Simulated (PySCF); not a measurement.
# [(OH)2Co(mu-OH)2Ti(OH)2]-: magnetic exchange

Aim: compute the magnetic exchange of [(OH)2Co(mu-OH)2Ti(OH)2]-.

Computed with PySCF 2.14.0 and routines of our own; the level stands in each step. Atoms count from 0.

### Step 1. The starting structure

14 atoms, charge -1, high-spin multiplicity 5; geometry from: idealised, bond lengths from ionic radii.

The system (edge-sharing dimer): [(OH)2Co(mu-OH)2Ti(OH)2]-. The metals (Co(II), Ti(III)) are 2.96 Å apart; the bridge angle is 99°; the spin sites are atom 0 (3 unpaired) and atom 1 (1 unpaired).

### Step 2. Magnetic exchange: PBE0/def2-SVP H:def2-SV(P) in water

The job: settings as JSON, then the geometry in Å.

```
{"job": {"kind": "bs", "xc": "PBE0", "basis": {"default": "def2-SVP", "H": "def2-SV(P)"}, "grid": 1, "solvent": "water"}, "charge": -1, "high_spin_multiplicity": 5, "spin_sites": [[[0], 3], [[1], 1]]}
Co    -1.614500    -0.190400    -0.113500
Ti     1.347500    -0.190400    -0.113500
O     -0.113600     1.072100    -0.113500
H     -0.104800     1.628400     0.681100
O     -0.113600    -1.452900    -0.113500
H     -0.104800    -2.009200     0.681100
O     -2.678400    -0.190400     1.472700
H     -2.461900     0.476000     2.143500
O     -2.678400    -0.190400    -1.699800
H     -2.461900     0.476000    -2.370500
O      2.394700    -0.190400     1.447800
H      3.097500     0.476000     1.502100
O      2.394700    -0.190400    -1.674800
H      3.097500     0.476000    -1.729100
```

Level: PBE0/def2-SVP H:def2-SV(P) high-spin and broken-symmetry single points, IEF-PCM water.

Run with:

```sh
OMP_NUM_THREADS=1 python exch_run.py task.json out
```

This one command runs all jobs of the session in turn.

Log:

```text
high-spin state, multiplicity 5
final grid: 60928 points
cycle   1  E = -2661.9322103124  dE =  2.233e+01  |g| = 4.545e+00  |ddm| = 4.194e+00
cycle   2  E = -2562.6371909940  dE =  9.930e+01  |g| = 9.238e+00  |ddm| = 2.250e+01
cycle   3  E = -2671.4659190562  dE = -1.088e+02  |g| = 4.836e+00  |ddm| = 1.856e+01
cycle   4  E = -2679.7760022581  dE = -8.310e+00  |g| = 3.168e+00  |ddm| = 6.213e+00
cycle   5  E = -2684.7770813489  dE = -5.001e+00  |g| = 1.554e+00  |ddm| = 2.781e+00
cycle   6  E = -2671.9918097555  dE =  1.279e+01  |g| = 4.675e+00  |ddm| = 3.767e+00
cycle   7  E = -2683.6734412474  dE = -1.168e+01  |g| = 2.305e+00  |ddm| = 2.622e+00
cycle   8  E = -2685.4913262356  dE = -1.818e+00  |g| = 8.859e-01  |ddm| = 9.493e-01
cycle   9  E = -2685.9134730746  dE = -4.221e-01  |g| = 2.663e-01  |ddm| = 8.152e-01
cycle  10  E = -2685.9425170392  dE = -2.904e-02  |g| = 2.137e-01  |ddm| = 3.710e-01
[... 15 cycles left out ...]
cycle  26  E = -2685.9660263451  dE = -5.038e-07  |g| = 2.777e-04  |ddm| = 1.405e-03
cycle  27  E = -2685.9660273387  dE = -9.937e-07  |g| = 2.414e-04  |ddm| = 3.044e-03
cycle  28  E = -2685.9660283113  dE = -9.726e-07  |g| = 2.045e-04  |ddm| = 3.683e-03
cycle  29  E = -2685.9660292391  dE = -9.278e-07  |g| = 1.751e-04  |ddm| = 4.653e-03
cycle  30  E = -2685.9660295060  dE = -2.669e-07  |g| = 1.462e-04  |ddm| = 1.879e-03
cycle  31  E = -2685.9660298196  dE = -3.136e-07  |g| = 1.246e-04  |ddm| = 2.150e-03
cycle  32  E = -2685.9660299972  dE = -1.776e-07  |g| = 1.118e-04  |ddm| = 1.351e-03
cycle  33  E = -2685.9660301346  dE = -1.374e-07  |g| = 9.955e-05  |ddm| = 1.095e-03
cycle  34  E = -2685.9660302893  dE = -1.547e-07  |g| = 9.302e-05  |ddm| = 1.296e-03
cycle  35  E = -2685.9660304487  dE = -1.594e-07  |g| = 9.058e-05  |ddm| = 1.404e-03
SCF not converged, last energy = -2685.9660304487
restart with level shift 0.3
final grid: 60928 points
cycle   1  E = -2663.2897486446  dE =  2.098e+01  |g| = 4.424e+00  |ddm| = 3.959e+00
cycle   2  E = -2571.5541360528  dE =  9.174e+01  |g| = 8.694e+00  |ddm| = 2.007e+01
cycle   3  E = -2671.9912399777  dE = -1.004e+02  |g| = 4.775e+00  |ddm| = 1.618e+01
cycle   4  E = -2680.5950035924  dE = -8.604e+00  |g| = 3.213e+00  |ddm| = 4.343e+00
cycle   5  E = -2682.2643954345  dE = -1.669e+00  |g| = 2.725e+00  |ddm| = 1.119e+00
cycle   6  E = -2683.4451872354  dE = -1.181e+00  |g| = 2.341e+00  |ddm| = 7.650e-01
cycle   7  E = -2684.6249750807  dE = -1.180e+00  |g| = 1.623e+00  |ddm| = 5.733e-01
cycle   8  E = -2685.0233597294  dE = -3.984e-01  |g| = 1.438e+00  |ddm| = 9.759e-01
cycle   9  E = -2685.3746143196  dE = -3.513e-01  |g| = 1.124e+00  |ddm| = 4.911e-01
cycle  10  E = -2685.8507785634  dE = -4.762e-01  |g| = 2.084e-01  |ddm| = 6.714e-01
...
cycle  60  E = -2685.9657859433  dE = -4.565e-08  |g| = 2.026e-04  |ddm| = 1.613e-04
cycle  61  E = -2685.9657861261  dE = -1.828e-07  |g| = 1.812e-04  |ddm| = 6.376e-04
cycle  62  E = -2685.9657863022  dE = -1.761e-07  |g| = 1.804e-04  |ddm| = 6.214e-04
cycle  63  E = -2685.9657864477  dE = -1.455e-07  |g| = 1.825e-04  |ddm| = 5.152e-04
cycle  64  E = -2685.9657865160  dE = -6.831e-08  |g| = 1.942e-04  |ddm| = 2.547e-04
cycle  65  E = -2685.9657865669  dE = -5.084e-08  |g| = 2.003e-04  |ddm| = 1.874e-04
cycle  66  E = -2685.9657862289  dE =  3.379e-07  |g| = 3.229e-04  |ddm| = 1.100e-03
cycle  67  E = -2685.9657859323  dE =  2.966e-07  |g| = 3.345e-04  |ddm| = 1.022e-03
cycle  68  E = -2685.9657855793  dE =  3.530e-07  |g| = 3.601e-04  |ddm| = 1.218e-03
cycle  69  E = -2685.9657853841  dE =  1.953e-07  |g| = 3.092e-04  |ddm| = 7.659e-04
cycle  70  E = -2685.9657846663  dE =  7.177e-07  |g| = 4.950e-04  |ddm| = 2.334e-03
SCF not converged, last energy = -2685.9657846663

broken-symmetry state, M_S = 1, start: spins of the second site flipped
final grid: 60928 points
cycle   1  E = -2685.9673054312  dE = -5.553e-03  |g| = 1.024e-02  |ddm| = 1.519e-01
cycle   2  E = -2685.9674779391  dE = -1.725e-04  |g| = 6.300e-03  |ddm| = 2.958e-02
cycle   3  E = -2685.9674920172  dE = -1.408e-05  |g| = 6.435e-03  |ddm| = 1.078e-02
cycle   4  E = -2685.9675129177  dE = -2.090e-05  |g| = 1.162e-03  |ddm| = 7.118e-03
cycle   5  E = -2685.9675158368  dE = -2.919e-06  |g| = 8.639e-04  |ddm| = 3.305e-03
cycle   6  E = -2685.9675182348  dE = -2.398e-06  |g| = 5.410e-04  |ddm| = 3.498e-03
cycle   7  E = -2685.9675194304  dE = -1.196e-06  |g| = 4.391e-04  |ddm| = 2.277e-03
cycle   8  E = -2685.9675212061  dE = -1.776e-06  |g| = 2.854e-04  |ddm| = 4.495e-03
cycle   9  E = -2685.9675218987  dE = -6.925e-07  |g| = 2.442e-04  |ddm| = 2.434e-03
cycle  10  E = -2685.9675224373  dE = -5.386e-07  |g| = 1.961e-04  |ddm| = 2.250e-03
[... 15 cycles left out ...]
cycle  26  E = -2685.9675274292  dE = -6.646e-07  |g| = 7.406e-05  |ddm| = 7.297e-03
cycle  27  E = -2685.9675280497  dE = -6.205e-07  |g| = 6.965e-05  |ddm| = 7.403e-03
cycle  28  E = -2685.9675283307  dE = -2.810e-07  |g| = 6.598e-05  |ddm| = 3.569e-03
cycle  29  E = -2685.9675291326  dE = -8.019e-07  |g| = 6.103e-05  |ddm| = 1.133e-02
cycle  30  E = -2685.9675297209  dE = -5.884e-07  |g| = 5.543e-05  |ddm| = 9.809e-03
cycle  31  E = -2685.9675299658  dE = -2.448e-07  |g| = 4.766e-05  |ddm| = 4.616e-03
cycle  32  E = -2685.9675304280  dE = -4.622e-07  |g| = 4.379e-05  |ddm| = 1.051e-02
cycle  33  E = -2685.9675305485  dE = -1.205e-07  |g| = 3.727e-05  |ddm| = 3.239e-03
cycle  34  E = -2685.9675306911  dE = -1.426e-07  |g| = 3.225e-05  |ddm| = 4.400e-03
cycle  35  E = -2685.9675308629  dE = -1.718e-07  |g| = 2.774e-05  |ddm| = 6.706e-03
SCF not converged, last energy = -2685.9675308629
restart with level shift 0.3
final grid: 60928 points
cycle   1  E = -2685.9661227408  dE = -4.371e-03  |g| = 2.151e-02  |ddm| = 8.653e-02
cycle   2  E = -2685.9669556081  dE = -8.329e-04  |g| = 1.076e-02  |ddm| = 4.079e-02
cycle   3  E = -2685.9672825847  dE = -3.270e-04  |g| = 6.468e-03  |ddm| = 2.660e-02
cycle   4  E = -2685.9674123569  dE = -1.298e-04  |g| = 4.874e-03  |ddm| = 1.728e-02
cycle   5  E = -2685.9674717273  dE = -5.937e-05  |g| = 2.554e-03  |ddm| = 1.176e-02
cycle   6  E = -2685.9674958752  dE = -2.415e-05  |g| = 1.878e-03  |ddm| = 7.908e-03
cycle   7  E = -2685.9675070112  dE = -1.114e-05  |g| = 1.104e-03  |ddm| = 5.362e-03
cycle   8  E = -2685.9675126907  dE = -5.680e-06  |g| = 7.958e-04  |ddm| = 4.119e-03
cycle   9  E = -2685.9675156280  dE = -2.937e-06  |g| = 5.847e-04  |ddm| = 2.917e-03
cycle  10  E = -2685.9675177123  dE = -2.084e-06  |g| = 4.730e-04  |ddm| = 2.745e-03
...
cycle  60  E = -2685.9675282113  dE = -3.631e-07  |g| = 5.100e-04  |ddm| = 4.431e-03
cycle  61  E = -2685.9675284424  dE = -2.312e-07  |g| = 5.004e-04  |ddm| = 3.299e-03
cycle  62  E = -2685.9675285609  dE = -1.185e-07  |g| = 7.208e-05  |ddm| = 5.784e-04
cycle  63  E = -2685.9675286791  dE = -1.182e-07  |g| = 7.554e-04  |ddm| = 5.593e-03
cycle  64  E = -2685.9675290071  dE = -3.281e-07  |g| = 5.572e-04  |ddm| = 3.443e-03
cycle  65  E = -2685.9675291880  dE = -1.808e-07  |g| = 7.622e-04  |ddm| = 5.072e-03
cycle  66  E = -2685.9675294100  dE = -2.221e-07  |g| = 8.546e-04  |ddm| = 5.523e-03
cycle  67  E = -2685.9675289678  dE =  4.422e-07  |g| = 1.008e-03  |ddm| = 8.070e-03
cycle  68  E = -2685.9675294826  dE = -5.148e-07  |g| = 1.208e-04  |ddm| = 1.997e-03
cycle  69  E = -2685.9675295860  dE = -1.034e-07  |g| = 4.310e-04  |ddm| = 3.194e-03
cycle  70  E = -2685.9675296820  dE = -9.602e-08  |g| = 6.804e-04  |ddm| = 4.634e-03
SCF not converged, last energy = -2685.9675296820

<S^2> high spin = 6.0068, broken symmetry = 2.9832
E(HS) - E(BS) = 382.99 cm-1
J_noodleman = -127.66 cm-1
J_unprojected = -95.75 cm-1
J_yamaguchi = -126.67 cm-1
```

Run time: 3.6 min. Hardware: 1 thread of Arm Neoverse V1, shared host; peak memory 0.77 GiB.

Diagnosis: the SCF of the high-spin and the broken-symmetry state did not converge, so J is no result here.

### Step 3. Magnetic exchange: CASSCF and SC-NEVPT2/def2-SVP H:def2-SV(P) (4,4) in water

Settings changed since step 2:

```diff
@@ -1,2 +1,2 @@
-{"job": {"kind": "bs", "xc": "PBE0", "basis": {"default": "def2-SVP", "H": "def2-SV(P)"}, "grid": 1, "solvent": "water"}, "charge": -1, "high_spin_multiplicity": 5, "spin_sites": [[[0], 3], [[1], 1]]}
+{"job": {"kind": "cas", "xc": "PBE0", "basis": {"default": "def2-SVP", "H": "def2-SV(P)"}, "grid": 1, "active": "magnetic", "zfs": false, "npt": 3, "solvent": "water"}, "charge": -1, "high_spin_multiplicity": 5, "spin_sites": [[[0], 3], [[1], 1]]}
 Co    -1.614500    -0.190400    -0.113500
```

With the program's defaults for keys left out, this is: CASSCF and SC-NEVPT2/def2-SVP H:def2-SV(P) spin states, IEF-PCM water.

Log:

```text
start orbitals: natural orbitals of the high-spin PBE0 determinant (not converged)
active space: 4 electrons in 4 orbitals, 50 closed; orbitals optimised for multiplicities 5 3
macro   0  E = -2682.0847608080  dE =  0.000e+00  |g| = 9.949e-01
macro   1  E = -2682.1707499530  dE = -8.599e-02  |g| = 3.142e-01
macro   2  E = -2682.1821133296  dE = -1.136e-02  |g| = 1.929e-01
macro   3  E = -2682.1839945770  dE = -1.881e-03  |g| = 5.827e-02
macro   4  E = -2682.1843972110  dE = -4.026e-04  |g| = 2.361e-02
macro   5  E = -2682.1845449572  dE = -1.477e-04  |g| = 1.761e-02
macro   6  E = -2682.1846924108  dE = -1.475e-04  |g| = 1.593e-02
macro   7  E = -2682.1848370515  dE = -1.446e-04  |g| = 1.647e-02
macro   8  E = -2682.1849353079  dE = -9.826e-05  |g| = 1.209e-02
macro   9  E = -2682.1849679207  dE = -3.261e-05  |g| = 5.716e-03
macro  10  E = -2682.1849741375  dE = -6.217e-06  |g| = 2.941e-03
macro  11  E = -2682.1849762227  dE = -2.085e-06  |g| = 1.863e-03
...
macro  71  E = -2682.1860352064  dE = -1.667e-05  |g| = 5.110e-03
macro  72  E = -2682.1860737625  dE = -3.856e-05  |g| = 7.064e-03
macro  73  E = -2682.1860945468  dE = -2.078e-05  |g| = 7.765e-03
macro  74  E = -2682.1861670916  dE = -7.254e-05  |g| = 1.073e-02
macro  75  E = -2682.1862183341  dE = -5.124e-05  |g| = 9.643e-03
macro  76  E = -2682.1862515015  dE = -3.317e-05  |g| = 5.892e-03
macro  77  E = -2682.1862719411  dE = -2.044e-05  |g| = 5.354e-03
macro  78  E = -2682.1862986064  dE = -2.667e-05  |g| = 7.628e-03
macro  79  E = -2682.1863340927  dE = -3.549e-05  |g| = 9.468e-03
macro  80  E = -2682.1863667081  dE = -3.262e-05  |g| = 7.445e-03
CASSCF not converged, mean energy = -2682.1863667081
2S+1 = 5  root 0  E(CAS) = -2682.18631142  occupations 1.000 1.000 1.000 1.000
2S+1 = 3  root 0  E(CAS) = -2682.18642200  occupations 1.036 1.000 1.000 0.964
```

Run time: 26 s. Hardware: 1 thread of Arm Neoverse V1, shared host; peak memory 0.77 GiB.

Why it failed: The run did not converge. Numbers printed on the way are no properties of the molecule.

(Part 1 of 2 ends here.)
